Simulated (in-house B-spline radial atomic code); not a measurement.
# Ts³¹⁺: excited configurations in jj coupling

How much energy does it take to promote electrons of Ts³¹⁺ to other shells? Each configuration is solved by itself and compared with the reference.

The numbers are computed with in-house B-spline radial atomic code version 1 (Dirac-Hartree-Fock, average of configuration, Fermi nucleus, basis-set limit), except any that are marked as measured or tabulated.

**1. Starting point**

```
element       : tennessine (Z = 117)
charge        : +31
electrons     : 86
configuration : 1s2 2s2 2p6 3s2 3p6 3d10 4s2 4p6 4d10 4f14 5s2 5p6 5d10 5f-6 6s2
Hamiltonian   : Dirac-Coulomb
nucleus       : Fermi, rms radius 6.129 fm
```

In configurations, a minus sign after the shell means j = l − 1/2 and a plus sign j = l + 1/2; the count of electrons follows.

The configuration is taken from the isoelectronic series, and need not be the lowest at this charge.

Input settings:

```ini
Z = 117
electrons = 86.0
configuration = 1s2 2s2 2p6 3s2 3p6 3d10 4s2 4p6 4d10 4f14 5s2 5p6 5d10 5f-6 6s2
hamiltonian = dirac
method = hf
spin_polarised = False
nucleus = fermi
rms_radius = 6.128898200322215
mass_number = 294
atomic_mass = 294.21084
speed_of_light = 137.035999084
```

From the earlier run of the reference: total energy -53088.714839 hartree. Levels, eight at most:

```
orbital  occupation  energy (eV)  <r> (bohr)
  4f7/2           8     -2095.21      0.2369
  5s1/2           2     -1843.04      0.4102
  5p1/2           2     -1718.67      0.4146
  5p3/2           4     -1398.79      0.4896
  5d3/2           4     -1215.53      0.5035
  5d5/2           6     -1154.18      0.5236
  5f5/2           6      -932.12      0.5478
  6s1/2           2      -923.50      0.7277
```

**2. 1s2 2s2 2p6 3s2 3p6 3d10 4s2 4p6 4d10 4f14 5s2 5p6 5d10 5f-3 5f+3 6s2**

The settings differ from step 1 so:

```diff
@@ -2,3 +2,3 @@
 electrons = 86.0
-configuration = 1s2 2s2 2p6 3s2 3p6 3d10 4s2 4p6 4d10 4f14 5s2 5p6 5d10 5f-6 6s2
+configuration = 1s2 2s2 2p6 3s2 3p6 3d10 4s2 4p6 4d10 4f14 5s2 5p6 5d10 5f-3 5f+3 6s2
 hamiltonian = dirac
```

Main fields of the result record, rounded:

```text
{
  "status": "converged",
  "scf [iteration, energy, orbital gradient]": [
    [1, -52989.6008167, 5.36],
    [2, -53077.3900825, 1.2],
    [3, -53086.2129168, 0.37],
    [4, -53087.103156, 0.123],
    [5, -53087.1939089, 0.0469],
    [6, -53087.2071058, 0.0037],
    [7, -53087.2071452, 6.87e-05],
    [8, -53087.2071452, 1.76e-06],
    [9, -53087.2071452, 1.96e-07]
  ],
  "energy [hartree]": {"total": -53087.2071452, "kinetic": 80212.5316643, "nuclear": -148340.334009, "coulomb": 15738.0617939, "exact_exchange": -697.466593999},
  "breit [hartree]": {"gaunt": 105.7471, "retardation": -10.48196, "frequency_dependence": -3.079495},
  "qed [hartree]": {"uehling": -43.67761, "wichmann_kroll": 2.813141},
  "recoil [hartree]": 0.04421688,
  "orbitals [hartree, bohr; first row names the columns]": [
    ["name", "occ", "eps", "<r>"],
    ["1s1/2", 2.0, -8019.9598, 0.0089871],
    ["2s1/2", 2.0, -1701.5795, 0.036794],
    ["2p1/2", 2.0, -1663.7164, 0.028064],
    ["2p3/2", 4.0, -1148.0254, 0.042391],
    ["3s1/2", 2.0, -488.59483, 0.098336],
    ["3p1/2", 2.0, -469.1537, 0.090382],
    ["3p3/2", 4.0, -342.56064, 0.1158],
    ["3d3/2", 4.0, -311.40541, 0.098555],
    ["3d5/2", 6.0, -291.19368, 0.10526],
    ["4s1/2", 2.0, -167.1474, 0.21087],
    ["4p1/2", 2.0, -157.30016, 0.20585],
    ["4p3/2", 4.0, -120.15855, 0.2504],
    ["4d3/2", 4.0, -104.70722, 0.24118],
    ["4d5/2", 6.0, -98.974967, 0.2526],
    ["4f5/2", 6.0, -78.854845, 0.23146],
    ["4f7/2", 8.0, -77.133218, 0.23676],
    ["5s1/2", 2.0, -67.776053, 0.4101],
    ["5p1/2", 2.0, -63.069986, 0.4141],
    ["5p3/2", 4.0, -51.518541, 0.48952],
    ["5d3/2", 4.0, -44.401074, 0.50326],
    ["5d5/2", 6.0, -42.647799, 0.52324],
    ["5f5/2", 3.0, -34.20551, 0.54737],
    ["5f7/2", 3.0, -33.762215, 0.55665],
    ["6s1/2", 2.0, -33.956279, 0.7274]
  ],
  "sum_r [bohr^k]": {"-1": 1269.296, "1": 23.30762, "2": 10.39366},
  "energy_minus_base [hartree]": 1.50769415
}
```

Wall time 1.1 s (1 thread, shared host).

energy_minus_base is the energy less that of the reference run.

**3. 1s2 2s2 2p6 3s2 3p6 3d10 4s2 4p6 4d10 4f14 5s2 5p6 5d10 5f-4 5f+2 6s2**

Input settings:

```ini
Z = 117
electrons = 86.0
configuration = 1s2 2s2 2p6 3s2 3p6 3d10 4s2 4p6 4d10 4f14 5s2 5p6 5d10 5f-4 5f+2 6s2
hamiltonian = dirac
method = hf
spin_polarised = False
nucleus = fermi
rms_radius = 6.128898200322215
mass_number = 294
atomic_mass = 294.21084
speed_of_light = 137.035999084
```

Main fields:

```text
{
  "status": "converged",
  "scf [iteration, energy, orbital gradient]": [
    [1, -52989.8598542, 5.36],
    [2, -53077.9375562, 1.22],
    [3, -53086.6735871, 0.372],
    [4, -53087.5596043, 0.125],
    [5, -53087.6507091, 0.0479],
    [6, -53087.6637739, 0.00374],
    [7, -53087.6638129, 6.68e-05],
    [8, -53087.6638129, 1.77e-06],
    [9, -53087.6638129, 1.91e-07]
  ],
  "energy [hartree]": {"total": -53087.6638129, "kinetic": 80213.6606725, "nuclear": -148343.608974, "coulomb": 15740.3118735, "exact_exchange": -698.027384762},
  "breit [hartree]": {"gaunt": 105.757, "retardation": -10.48193, "frequency_dependence": -3.079219},
  "qed [hartree]": {"uehling": -43.67745, "wichmann_kroll": 2.81313},
  "recoil [hartree]": 0.04421637,
  "orbitals [hartree, bohr; first row names the columns]": [
    ["name", "occ", "eps", "<r>"],
    ["1s1/2", 2.0, -8019.9305, 0.0089871],
    ["2s1/2", 2.0, -1701.5487, 0.036794],
    ["2p1/2", 2.0, -1663.6862, 0.028064],
    ["2p3/2", 4.0, -1147.9937, 0.042391],
    ["3s1/2", 2.0, -488.56724, 0.098337],
    ["3p1/2", 2.0, -469.13937, 0.090385],
    ["3p3/2", 4.0, -342.52535, 0.1158],
    ["3d3/2", 4.0, -311.40779, 0.09856],
    ["3d5/2", 6.0, -291.14523, 0.10526],
    ["4s1/2", 2.0, -167.12627, 0.21087],
    ["4p1/2", 2.0, -157.28613, 0.20585],
    ["4p3/2", 4.0, -120.1361, 0.2504],
    ["4d3/2", 4.0, -104.69578, 0.24121],
    ["4d5/2", 6.0, -98.948791, 0.25258],
    ["4f5/2", 6.0, -78.86808, 0.23144],
    ["4f7/2", 8.0, -77.088672, 0.23679],
    ["5s1/2", 2.0, -67.761401, 0.41013],
    ["5p1/2", 2.0, -63.10047, 0.41427],
    ["5p3/2", 4.0, -51.481037, 0.48955],
    ["5d3/2", 4.0, -44.491182, 0.50333],
    ["5d5/2", 6.0, -42.570734, 0.52337],
    ["5f5/2", 4.0, -34.222449, 0.5474],
    ["5f7/2", 2.0, -33.732994, 0.55686],
    ["6s1/2", 2.0, -33.950477, 0.7275]
  ],
  "sum_r [bohr^k]": {"-1": 1269.324, "1": 23.30079, "2": 10.38512},
  "energy_minus_base [hartree]": 1.05102643
}
```

Run time: 1.3 s. Hardware: 1 thread, shared host.

**4. Configuration 1s2 2s2 2p6 3s2 3p6 3d10 4s2 4p6 4d10 4f14 5s2 5p6 5d10 5f+6 6s2**

The settings differ from step 3 so:

```diff
@@ -2,3 +2,3 @@
 electrons = 86.0
-configuration = 1s2 2s2 2p6 3s2 3p6 3d10 4s2 4p6 4d10 4f14 5s2 5p6 5d10 5f-4 5f+2 6s2
+configuration = 1s2 2s2 2p6 3s2 3p6 3d10 4s2 4p6 4d10 4f14 5s2 5p6 5d10 5f+6 6s2
 hamiltonian = dirac
```

Main fields:

```text
{
  "status": "converged",
  "scf [iteration, energy, orbital gradient]": [
    [1, -52989.0416122, 5.36],
    [2, -53076.9911996, 1.21],
    [3, -53085.1670239, 0.37],
    [4, -53086.0104383, 0.122],
    [5, -53086.1007021, 0.0473],
    [6, -53086.1127882, 0.00356],
    [7, -53086.1128221, 4.8e-05],
    [8, -53086.1128221, 2.52e-06],
    [9, -53086.1128221, 6.32e-08]
  ],
  "energy [hartree]": {"total": -53086.1128221, "kinetic": 80209.3980735, "nuclear": -148331.122246, "coulomb": 15735.0316685, "exact_exchange": -699.420318335},
  "breit [hartree]": {"gaunt": 105.7233, "retardation": -10.48206, "frequency_dependence": -3.08032},
  "qed [hartree]": {"uehling": -43.67808, "wichmann_kroll": 2.813172},
  "recoil [hartree]": 0.04421862,
  "orbitals [hartree, bohr; first row names the columns]": [
    ["name", "occ", "eps", "<r>"],
    ["1s1/2", 2.0, -8020.0421, 0.0089871],
    ["2s1/2", 2.0, -1701.6664, 0.036794],
    ["2p1/2", 2.0, -1663.8014, 0.028064],
    ["2p3/2", 4.0, -1148.1148, 0.042392],
    ["3s1/2", 2.0, -488.67194, 0.098334],
    ["3p1/2", 2.0, -469.19092, 0.090375],
    ["3p3/2", 4.0, -342.66098, 0.1158],
    ["3d3/2", 4.0, -311.39253, 0.098537],
    ["3d5/2", 6.0, -291.33356, 0.10526],
    ["4s1/2", 2.0, -167.20602, 0.21086],
    ["4p1/2", 2.0, -157.33743, 0.20586],
    ["4p3/2", 4.0, -120.22149, 0.25041],
    ["4d3/2", 4.0, -104.73705, 0.24108],
    ["4d5/2", 6.0, -99.049155, 0.25266],
    ["4f5/2", 6.0, -78.810606, 0.23155],
    ["4f7/2", 8.0, -77.262526, 0.23665],
    ["5s1/2", 2.0, -67.816821, 0.41001],
    ["5p1/2", 2.0, -62.975358, 0.4136],
    ["5p3/2", 4.0, -51.628504, 0.48942],
    ["5d3/2", 4.0, -44.128087, 0.50308],
    ["5d5/2", 6.0, -42.876704, 0.52286],
    ["5f7/2", 6.0, -33.847652, 0.55605],
    ["6s1/2", 2.0, -33.97228, 0.72713]
  ],
  "sum_r [bohr^k]": {"-1": 1269.218, "1": 23.32646, "2": 10.41706},
  "energy_minus_base [hartree]": 2.60201725
}
```

It took 0.97 s on 1 thread, shared host.

**5. Configuration 1s2 2s2 2p6 3s2 3p6 3d10 4s2 4p6 4d10 4f14 5s2 5p6 5d10 5f-1 5f+5 6s2**

The settings differ from step 4 so:

```diff
@@ -2,3 +2,3 @@
 electrons = 86.0
-configuration = 1s2 2s2 2p6 3s2 3p6 3d10 4s2 4p6 4d10 4f14 5s2 5p6 5d10 5f+6 6s2
+configuration = 1s2 2s2 2p6 3s2 3p6 3d10 4s2 4p6 4d10 4f14 5s2 5p6 5d10 5f-1 5f+5 6s2
 hamiltonian = dirac
```

Main fields:

```text
{
  "status": "converged",
  "scf [iteration, energy, orbital gradient]": [
    [1, -52989.1916958, 5.36],
    [2, -53076.8515038, 1.2],
    [3, -53085.4553319, 0.369],
    [4, -53086.328501, 0.121],
    [5, -53086.4187691, 0.0472],
    [6, -53086.4315881, 0.00365],
    [7, -53086.4316262, 5.77e-05],
    [8, -53086.4316262, 3.29e-06],
    [9, -53086.4316262, 1.32e-07]
  ],
  "energy [hartree]": {"total": -53086.4316262, "kinetic": 80210.4002817, "nuclear": -148334.090616, "coulomb": 15735.4214611, "exact_exchange": -698.162752867},
  "breit [hartree]": {"gaunt": 105.7302, "retardation": -10.48203, "frequency_dependence": -3.080045},
  "qed [hartree]": {"uehling": -43.67793, "wichmann_kroll": 2.813162},
  "recoil [hartree]": 0.044218,
  "orbitals [hartree, bohr; first row names the columns]": [
    ["name", "occ", "eps", "<r>"],
    ["1s1/2", 2.0, -8020.0155, 0.0089871],
    ["2s1/2", 2.0, -1701.6383, 0.036794],
    ["2p1/2", 2.0, -1663.774, 0.028064],
    ["2p3/2", 4.0, -1148.0859, 0.042391],
    ["3s1/2", 2.0, -488.64718, 0.098335],
    ["3p1/2", 2.0, -469.17947, 0.090377],
    ["3p3/2", 4.0, -342.62845, 0.1158],
    ["3d3/2", 4.0, -311.39778, 0.098543],
    ["3d5/2", 6.0, -291.28784, 0.10526],
    ["4s1/2", 2.0, -167.18728, 0.21087],
    ["4p1/2", 2.0, -157.32581, 0.20586],
    ["4p3/2", 4.0, -120.20125, 0.25041],
    ["4d3/2", 4.0, -104.72785, 0.24111],
    ["4d5/2", 6.0, -99.025148, 0.25264],
    ["4f5/2", 6.0, -78.826106, 0.23152],
    ["4f7/2", 8.0, -77.220146, 0.23669],
    ["5s1/2", 2.0, -67.803763, 0.41004],
    ["5p1/2", 2.0, -63.007428, 0.41376],
    ["5p3/2", 4.0, -51.592274, 0.48945],
    ["5d3/2", 4.0, -44.219524, 0.50314],
    ["5d5/2", 6.0, -42.800785, 0.52298],
    ["5f5/2", 1.0, -34.170448, 0.54732],
    ["5f7/2", 5.0, -33.819544, 0.55625],
    ["6s1/2", 2.0, -33.96718, 0.72722]
  ],
  "sum_r [bohr^k]": {"-1": 1269.243, "1": 23.32045, "2": 10.40964},
  "energy_minus_base [hartree]": 2.28321312
}
```

Run time: 1.5 s. Hardware: 1 thread, shared host.

**6. Energies above the reference**

| net move | configuration | energy above the reference (eV) | largest <r> (bohr) |
| --- | --- | --- | --- |
| 2×5f5/2 → 2×5f7/2 | 1s2 2s2 2p6 3s2 3p6 3d10 4s2 4p6 4d10 4f14 5s2 5p6 5d10 5f-4 5f+2 6s2 | 28.600 | 0.727 |
| 3×5f5/2 → 3×5f7/2 | 1s2 2s2 2p6 3s2 3p6 3d10 4s2 4p6 4d10 4f14 5s2 5p6 5d10 5f-3 5f+3 6s2 | 41.026 | 0.727 |
| 5×5f5/2 → 5×5f7/2 | 1s2 2s2 2p6 3s2 3p6 3d10 4s2 4p6 4d10 4f14 5s2 5p6 5d10 5f-1 5f+5 6s2 | 62.129 | 0.727 |
| 6×5f5/2 → 6×5f7/2 | 1s2 2s2 2p6 3s2 3p6 3d10 4s2 4p6 4d10 4f14 5s2 5p6 5d10 5f+6 6s2 | 70.804 | 0.727 |

The energies run from 28.600 eV (2×5f5/2 → 2×5f7/2) to 70.804 eV (6×5f5/2 → 6×5f7/2). These are averages over configurations, without correlation, not spectroscopic levels.
